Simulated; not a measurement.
**Ca3SnH2: a Ca atom hops into a vacancy**

One Ca atom is taken out of a 1×1×2 supercell of Ca3SnH2. How high is the barrier for its neighbour Ca6, 3.60 Å away, to move into the hole? The program relaxes both ends, then the band.

Method: DFT PBE, plane waves, PAW, scalar-relativistic, no spin polarisation.

### 1 The structure to begin with

The cell holds 23 atoms (Ca11H8Sn4): a = 7.198 Å, b = 7.198 Å, c = 10.423 Å, α = 90.00°, β = 90.00°, γ = 104.11°.

The empty site lies at (6.23, 1.26, -1.29) Å, and Ca6 starts at (2.63, 1.25, -1.32) Å. All atoms were shaken by about 0.02 Å to break the symmetry.

As a file:

```xyz
23
Lattice="4.4257 5.6761 0.0000 4.4257 -5.6761 0.0000 0.0000 0.0000 -10.4227" Properties=species:S:1:pos:R:3 pbc="T T T"
Sn    4.4943    2.2002   -3.9223
Sn    4.4164   -2.2411   -1.3242
Ca    4.4541   -4.4220   -3.8941
Ca    4.4222    4.4482   -1.3031
Ca    6.2171   -1.2874   -3.9265
Ca    2.6337    1.2548   -1.3190
Ca    2.6137   -1.2570   -3.9031
H     1.3033   -0.0158    0.0090
H     7.5804   -0.0194   -2.6229
H     7.4903   -0.0035   -0.0002
H     1.3473    0.0100   -2.6041
Sn    4.4734    2.2145   -9.1065
Sn    4.4220   -2.1998   -6.5350
Ca    4.4805   -4.4315   -9.1040
Ca    4.4487    4.4234   -6.5270
Ca    6.2210   -1.2657   -9.1109
Ca    2.6265    1.2663   -6.5264
Ca    6.2262    1.2736   -6.5133
Ca    2.6228   -1.2453   -9.1109
H     1.3038   -0.0100   -5.2263
H     7.5373   -0.0345   -7.8411
H     7.5410   -0.0038   -5.2366
H     1.3397   -0.0063   -7.8316
```

### 2 Nudged elastic band

crystal.atoms is the first end and neb.final_atoms the second, which differs in Ca6 alone.

The input, input.yaml:

```yaml
crystal:
  lattice:
    - [4.425653, 5.676077, 0.0]
    - [4.425653, -5.676077, 0.0]
    - [0.0, 0.0, -10.422696]
  atoms:
    - { symbol: Sn, position: [0.70157107, 0.31394976, 0.37631902] }
    - { symbol: Sn, position: [0.30153953, 0.6963798, 0.12704695] }
    - { symbol: Ca, position: [0.11368488, 0.89274549, 0.37361348] }
    - { symbol: Ca, position: [0.89144514, 0.10776709, 0.12502859] }
    - { symbol: Ca, position: [0.58899436, 0.81580052, 0.3767302] }
    - { symbol: Ca, position: [0.40808386, 0.18702221, 0.12654883] }
    - { symbol: Ca, position: [0.18456353, 0.40602665, 0.37447915] }
    - { symbol: H, position: [0.14585117, 0.14863224, -0.00086265] }
    - { symbol: H, position: [0.85471202, 0.8581268, 0.2516569] }
    - { symbol: H, position: [0.84592797, 0.84655129, 2.053e-05] }
    - { symbol: H, position: [0.15309386, 0.15133398, 0.24984555] }
    - { symbol: Sn, position: [0.70046301, 0.31031699, 0.8737142] }
    - { symbol: Sn, position: [0.30579959, 0.69336472, 0.62699963] }
    - { symbol: Ca, position: [0.11583414, 0.89655903, 0.87347631] }
    - { symbol: Ca, position: [0.89225477, 0.11294956, 0.62623165] }
    - { symbol: Ca, position: [0.59133936, 0.81432603, 0.87414047] }
    - { symbol: Ca, position: [0.40828179, 0.18518277, 0.62617654] }
    - { symbol: Ca, position: [0.8156192, 0.59123519, 0.62491549] }
    - { symbol: Ca, position: [0.18662144, 0.40601047, 0.87413779] }
    - { symbol: H, position: [0.14642317, 0.14818414, 0.50143438] }
    - { symbol: H, position: [0.84850938, 0.85459174, 0.75231138] }
    - { symbol: H, position: [0.85163244, 0.85230526, 0.50241913] }
    - { symbol: H, position: [0.1507983, 0.15191246, 0.75140102] }
kpoints:
  mp_grid: { grid: [2, 2, 2] }
magnetization:
  spin_polarized: false
scf:
  occupations: { method: gaussian, width: 0.1 }
hamiltonian:
  pseudopotentials: { kind: paw }
  xc: pbe
basis:
  ecutwfc: 420
neb:
  images: 3
  relax_end_points: true
  climbing: true
  f_tol: 0.05
  max_iterations: 40
  order_check: false
  final_atoms:
    - { symbol: Sn, position: [0.70157107, 0.31394976, 0.37631902] }
    - { symbol: Sn, position: [0.30153953, 0.6963798, 0.12704695] }
    - { symbol: Ca, position: [0.11368488, 0.89274549, 0.37361348] }
    - { symbol: Ca, position: [0.89144514, 0.10776709, 0.12502859] }
    - { symbol: Ca, position: [0.58899436, 0.81580052, 0.3767302] }
    - { symbol: Ca, position: [0.81479951, 0.59273426, 0.12381804] }
    - { symbol: Ca, position: [0.18456353, 0.40602665, 0.37447915] }
    - { symbol: H, position: [0.14585117, 0.14863224, -0.00086265] }
    - { symbol: H, position: [0.85471202, 0.8581268, 0.2516569] }
    - { symbol: H, position: [0.84592797, 0.84655129, 2.053e-05] }
    - { symbol: H, position: [0.15309386, 0.15133398, 0.24984555] }
    - { symbol: Sn, position: [0.70046301, 0.31031699, 0.8737142] }
    - { symbol: Sn, position: [0.30579959, 0.69336472, 0.62699963] }
    - { symbol: Ca, position: [0.11583414, 0.89655903, 0.87347631] }
    - { symbol: Ca, position: [0.89225477, 0.11294956, 0.62623165] }
    - { symbol: Ca, position: [0.59133936, 0.81432603, 0.87414047] }
    - { symbol: Ca, position: [0.40828179, 0.18518277, 0.62617654] }
    - { symbol: Ca, position: [0.8156192, 0.59123519, 0.62491549] }
    - { symbol: Ca, position: [0.18662144, 0.40601047, 0.87413779] }
    - { symbol: H, position: [0.14642317, 0.14818414, 0.50143438] }
    - { symbol: H, position: [0.84850938, 0.85459174, 0.75231138] }
    - { symbol: H, position: [0.85163244, 0.85230526, 0.50241913] }
    - { symbol: H, position: [0.1507983, 0.15191246, 0.75140102] }
```

Run with:

```bash
$ dft run input.yaml --threads 4 --pin off --max-ram 8192MiB --backend cpu --events-out ev --progress --plain --runs-dir out
```

What it wrote (excerpt; [...] marks lines left out):

```text
Warning: neb: disabling space-group detection — the band's intermediate images generally break the endpoint symmetry, so no spatial operation reduces the k-mesh or symmetrises the density, except that a semilocal band can use its path's symmetry ahead of convergence; time reversal is [...]
Warning: RAYON_NUM_THREADS=4 ignored (pool sized by the plan → 4); use --threads N
[...]
Pseudopotentials: kind: paw
Pseudopotential: Sn, paw, valence charge 14, recommended cutoff 420 eV (normal), Sn.paw
Pseudopotential: Ca, paw, valence charge 10, recommended cutoff 420 eV (normal), Ca.paw
Pseudopotential: H, paw, valence charge 1, recommended cutoff 420 eV (normal), H.paw
Functional definition: PBE
[...]
parallel-image band execution: 3 concurrent image workers
NEB image 0
Crystal: 23 atoms, lattice volume = 523.643 Å³
Basis set: ecut = 420 eV, 10215 PW (Γ), exchange–correlation on 100×100×144 points (8 copies of the dense FFT grid, shifted against one another)
Bands: 110, of which v1, the nominal top of the filled ones, is band 87 counted from 1 (86 counted from 0)
Symmetry: 1 space group operations
k-points: 8
[...]
SCF iter   1: F=—  HF=-44221.348717 eV  |F-HF|=—  |Δ(HF+E_count)|=         —  Δρ=2.41e-3  dr2=1.48e-1  ethr=1.77e-3  ⟨swp⟩=11.4  Hψ=4655  notcnv=0  defer=4
[...]
NSCF: frozen V_eff on 8 k-points
NEB image 4
[...]
NSCF: frozen V_eff on 8 k-points
NEB end point (image 0): max|allowed force component| = 5.755e-1 eV/Å (the criterion of neb.relax_end_points is 1.000e-2)
NEB end point (image 4): max|allowed force component| = 4.344e-1 eV/Å (the criterion of neb.relax_end_points is 1.000e-2)
NEB image 0, for its relaxation
[...]
NEB image 0, for its relaxation
[...]
NEB image 0, for its relaxation
[...]
SCF iter   8: F=-44221.683205 eV  HF=-44221.683205 eV  |F-HF|=5.53e-8  |Δ(HF+E_count)|=   5.34e-7  Δρ=3.47e-6  dr2=9.13e-8  ethr=5.75e-11  ⟨swp⟩=4.0  Hψ=3367  notcnv=0
```

### 3 The output, continued

The log, continued (excerpt; [...] marks lines left out):

```text
[...]
NEB image 0, for its relaxation
SCF iter   1: F=—  HF=-44221.768642 eV  |F-HF|=—  |Δ(HF+E_count)|=         —  Δρ=4.93e-3  dr2=2.00e-1  ethr=1.12e-3  ⟨swp⟩=6.1  Hψ=2471  notcnv=0  defer=127
[...]
NEB image 0, for its relaxation
[...]
NEB image 0, for its relaxation
[...]
NEB image 0, for its relaxation
[...]
NEB image 0
[...]
NSCF: frozen V_eff on 8 k-points
NEB end point (image 0): relaxed in 49 SCF iterations, 0.420767 eV lower, largest move of an atom 0.452 Å; not tested for a saddle point
NEB image 4, for its relaxation
[...]
NEB image 4, for its relaxation
[...]
NEB image 4, for its relaxation
[...]
NEB image 4, for its relaxation
[...]
NEB image 4, for its relaxation
[...]
NEB image 4, for its relaxation
SCF iter   1: F=—  HF=-44221.749811 eV  |F-HF|=—  |Δ(HF+E_count)|=         —  Δρ=1.69e-3  dr2=1.95e-2  ethr=1.16e-4  ⟨swp⟩=7.0  Hψ=2383  notcnv=0  defer=43
[...]
```

### 4 The log goes on

Output, continued (excerpt; [...] marks lines left out):

```text
SCF iter   2: F=—  HF=-44221.747317 eV  |F-HF|=—  |Δ(HF+E_count)|=   2.49e-3  Δρ=9.99e-4  dr2=7.19e-3  ethr=1.12e-5  ⟨swp⟩=1.0  Hψ=1016  notcnv=0  defer=38
[...]
NEB image 4, for its relaxation
[...]
NEB image 4
[...]
NSCF: frozen V_eff on 8 k-points
NEB end point (image 4): relaxed in 53 SCF iterations, 0.358698 eV lower, largest move of an atom 0.452 Å; not tested for a saddle point
NEB image 1
[...]
NEB image 2
[...]
NEB image 3
[...]
SCF iter   9: F=-44221.138291 eV  HF=-44221.138291 eV  |F-HF|=2.90e-8  |Δ(HF+E_count)|=   1.07e-8  Δρ=1.47e-6  dr2=5.11e-8  ethr=5.75e-11  ⟨swp⟩=5.0  Hψ=2635  notcnv=0
[...]
NEB iter   1: max|band force component| = 8.140e-1 eV/Å  barrier→ = 1.0583 eV  barrier← = 1.0582 eV  Δτ_max = 0.2000 Å  (49 SCF iters)
[...]
    - { symbol: Sn, position: [0.307431559891459, 0.694742642102308, 0.6254965837766112] }
    - { symbol: Ca, position: [0.106802623035675, 0.8952671497492323, 0.8915131726753588] }
    - { symbol: Ca, position: [0.9004231199256112, 0.10182997031705615, 0.625496572251407] }
    - { symbol: Ca, position: [0.5960146756308599, 0.8147209201388143, 0.8760627571893186] }
    - { symbol: Ca, position: [0.41165265639139664, 0.17885232255021172, 0.6254965557397107] }
    - { symbol: Ca, position: [0.8231905847934244, 0.5905831482169537, 0.625496381781892] }
    - { symbol: Ca, position: [0.1876275189715956, 0.40612639548732243, 0.8760170167021877] }
    - { symbol: H, position: [0.15994490234449688, 0.1485803701358625, 0.49815656573984035] }
    - { symbol: H, position: [0.8535247645760528, 0.8422899678027224, 0.7528450035178029] }
    - { symbol: H, position: [0.8535252164978497, 0.8422905741001561, 0.4981480765843673] }
    - { symbol: H, position: [0.15994501651888937, 0.14857979749438327, 0.7528363685160409] }
```

Run time: 4 min. Hardware: 4 threads of Arm Neoverse V1, shared host; peak memory 2.4 GiB.

### 5 Images and barrier

The 3 inner images lie between the fixed ends 0 and 4. Energy is taken from image 0, and the path length is the program's own coordinate along the band.

| image | path (Å) | energy (eV) | Ca6 x y z (Å) | band force (eV/Å) |
| --- | --- | --- | --- | --- |
| 0 | 0.000 | 0.0000 | 2.99 0.98 -1.31 | - |
| 1 | 0.858 | 0.3932 | 3.62 0.85 -1.31 | 0.027 |
| 2* | 1.716 | 0.8362 | 4.44 0.86 -1.31 | 0.007 |
| 3 | 2.575 | 0.3922 | 5.25 0.85 -1.31 | 0.027 |
| 4 | 3.434 | 0.0000 | 5.88 0.98 -1.31 | - |

The star marks the climbing image.

image, energy (eV) and a bar:
```
        0      0.000 
        1      0.393 ##############
        2      0.836 ##############################
        3      0.392 ##############
        4      0.000
```

The top of the band by iteration:

```csv
iteration,highest image above image 0 (eV),largest band force (eV/Å)
1,1.0583,0.814
2,0.9623,0.766
3,0.8497,0.102
4,0.8416,0.042
5,0.8379,0.047
6,0.8364,0.061
7,0.8362,0.027
```

Positions of all images (Å):

```xyz
23
Lattice="4.426 5.676 0.000 4.426 -5.676 0.000 0.000 0.000 -10.423" Properties=species:S:1:pos:R:3 pbc="T T T" image=0 dE=0.0000
Sn    4.336    2.203   -3.979
Sn    4.221   -2.229   -1.309
Ca    4.489   -4.438   -3.761
Ca    4.595    4.298   -1.309
Ca    6.128   -0.989   -3.685
Ca    2.992    0.978   -1.309
Ca    2.564   -1.346   -4.029
H     1.491   -0.049   -0.018
H     7.745   -0.159   -2.586
H     7.744   -0.159   -0.031
H     1.491   -0.049   -2.599
Sn    4.337    2.203   -9.061
Sn    4.549   -2.135   -6.520
Ca    4.489   -4.438   -9.279
Ca    4.222    4.490   -6.520
Ca    6.127   -0.988   -9.355
Ca    2.551    1.251   -6.520
Ca    6.187    1.327   -6.520
Ca    2.564   -1.346   -9.011
H     1.258   -0.011   -5.224
H     7.438    0.122   -7.899
H     7.439    0.122   -5.141
H     1.258   -0.010   -7.816
23
Lattice="4.426 5.676 0.000 4.426 -5.676 0.000 0.000 0.000 -10.423" Properties=species:S:1:pos:R:3 pbc="T T T" image=1 dE=0.3932
Sn    4.408    2.270   -4.008
Sn    4.375   -2.283   -1.308
Ca    4.446   -4.469   -3.734
Ca    4.488    4.414   -1.308
Ca    6.193   -1.164   -3.838
Ca    3.624    0.853   -1.308
Ca    2.598   -1.291   -3.969
H     1.495   -0.035   -0.055
H     7.565   -0.110   -2.595
H     7.565   -0.110   -0.022
H     1.495   -0.035   -2.562
Sn    4.408    2.270   -9.031
Sn    4.447   -2.182   -6.520
Ca    4.446   -4.469   -9.306
Ca    4.371    4.527   -6.520
Ca    6.193   -1.164   -9.201
Ca    2.577    1.321   -6.520
Ca    6.226    1.326   -6.520
Ca    2.598   -1.291   -9.070
H     1.324    0.056   -5.194
H     7.475    0.079   -7.861
H     7.475    0.079   -5.179
H     1.324    0.056   -7.845
23
Lattice="4.426 5.676 0.000 4.426 -5.676 0.000 0.000 0.000 -10.423" Properties=species:S:1:pos:R:3 pbc="T T T" image=2 dE=0.8362
Sn    4.436    2.297   -4.034
Sn    4.434   -2.308   -1.308
Ca    4.435   -4.475   -3.747
Ca    4.436    4.464   -1.308
Ca    6.243   -1.241   -3.908
Ca    4.436    0.859   -1.308
Ca    2.628   -1.240   -3.908
H     1.396   -0.069   -0.021
H     7.475   -0.070   -2.594
H     7.475   -0.070   -0.022
H     1.396   -0.069   -2.595
Sn    4.436    2.297   -9.005
Sn    4.435   -2.198   -6.519
Ca    4.435   -4.475   -9.292
Ca    4.436    4.533   -6.519
Ca    6.243   -1.241   -9.131
Ca    2.613    1.321   -6.519
Ca    6.257    1.320   -6.519
Ca    2.628   -1.240   -9.130
H     1.365    0.065   -5.192
H     7.505    0.064   -7.847
H     7.505    0.064   -5.192
H     1.365    0.065   -7.847
23
Lattice="4.426 5.676 0.000 4.426 -5.676 0.000 0.000 0.000 -10.423" Properties=species:S:1:pos:R:3 pbc="T T T" image=3 dE=0.3922
Sn    4.464    2.270   -4.008
Sn    4.495   -2.283   -1.308
Ca    4.423   -4.469   -3.733
Ca    4.384    4.414   -1.308
Ca    6.273   -1.293   -3.968
Ca    5.248    0.852   -1.308
Ca    2.679   -1.162   -3.838
H     1.306   -0.109   -0.021
H     7.376   -0.036   -2.561
H     7.376   -0.036   -0.055
H     1.306   -0.109   -2.595
Sn    4.464    2.270   -9.030
Sn    4.424   -2.181   -6.519
Ca    4.423   -4.469   -9.305
Ca    4.500    4.527   -6.519
Ca    6.273   -1.293   -9.070
Ca    2.644    1.328   -6.519
Ca    6.293    1.320   -6.519
Ca    2.679   -1.162   -9.200
H     1.395    0.080   -5.178
H     7.547    0.056   -7.845
H     7.547    0.056   -5.193
H     1.395    0.080   -7.860
23
Lattice="4.426 5.676 0.000 4.426 -5.676 0.000 0.000 0.000 -10.423" Properties=species:S:1:pos:R:3 pbc="T T T" image=4 dE=0.0000
Sn    4.533    2.203   -3.977
Sn    4.650   -2.230   -1.307
Ca    4.379   -4.438   -3.759
Ca    4.277    4.298   -1.308
Ca    6.307   -1.348   -4.027
Ca    5.878    0.977   -1.307
Ca    2.744   -0.984   -3.682
H     1.126   -0.156   -0.032
H     7.379   -0.049   -2.597
H     7.379   -0.049   -0.018
H     1.127   -0.155   -2.582
Sn    4.534    2.203   -9.060
Sn    4.321   -2.134   -6.519
Ca    4.379   -4.438   -9.279
Ca    4.651    4.490   -6.519
Ca    6.307   -1.349   -9.011
Ca    2.683    1.328   -6.519
Ca    6.319    1.248   -6.519
Ca    2.744   -0.985   -9.355
H     1.433    0.123   -5.139
H     7.613   -0.013   -7.815
H     7.613   -0.013   -5.222
H     1.433    0.123   -7.899
```

### 6 Outcome

```
                    quantity                                                                   value
      relaxation of the ends  0.421 eV lower, moves up to 0.45 Å; 0.359 eV lower, moves up to 0.45 Å
            barrier forwards                                                                 0.84 eV
           barrier backwards                                                                 0.84 eV
second end relative to first                                                                0.000 eV
               highest image                                                   2 of 0 to 4, climbing
             band iterations                                                                       7
```

In words: The barrier from the first end is 0.84 eV, 32 times kT at 300 K; with a typical attempt rate of 10^13 per second that is roughly 10^-1 events a second. The ends differ by 1 meV at most. The input switches the test of curvatures off, so the top was not shown to be a first-order saddle. In 23 atoms the vacancy feels its images, and neither cell size nor mesh was tested. The k-mesh is coarse for this cell.
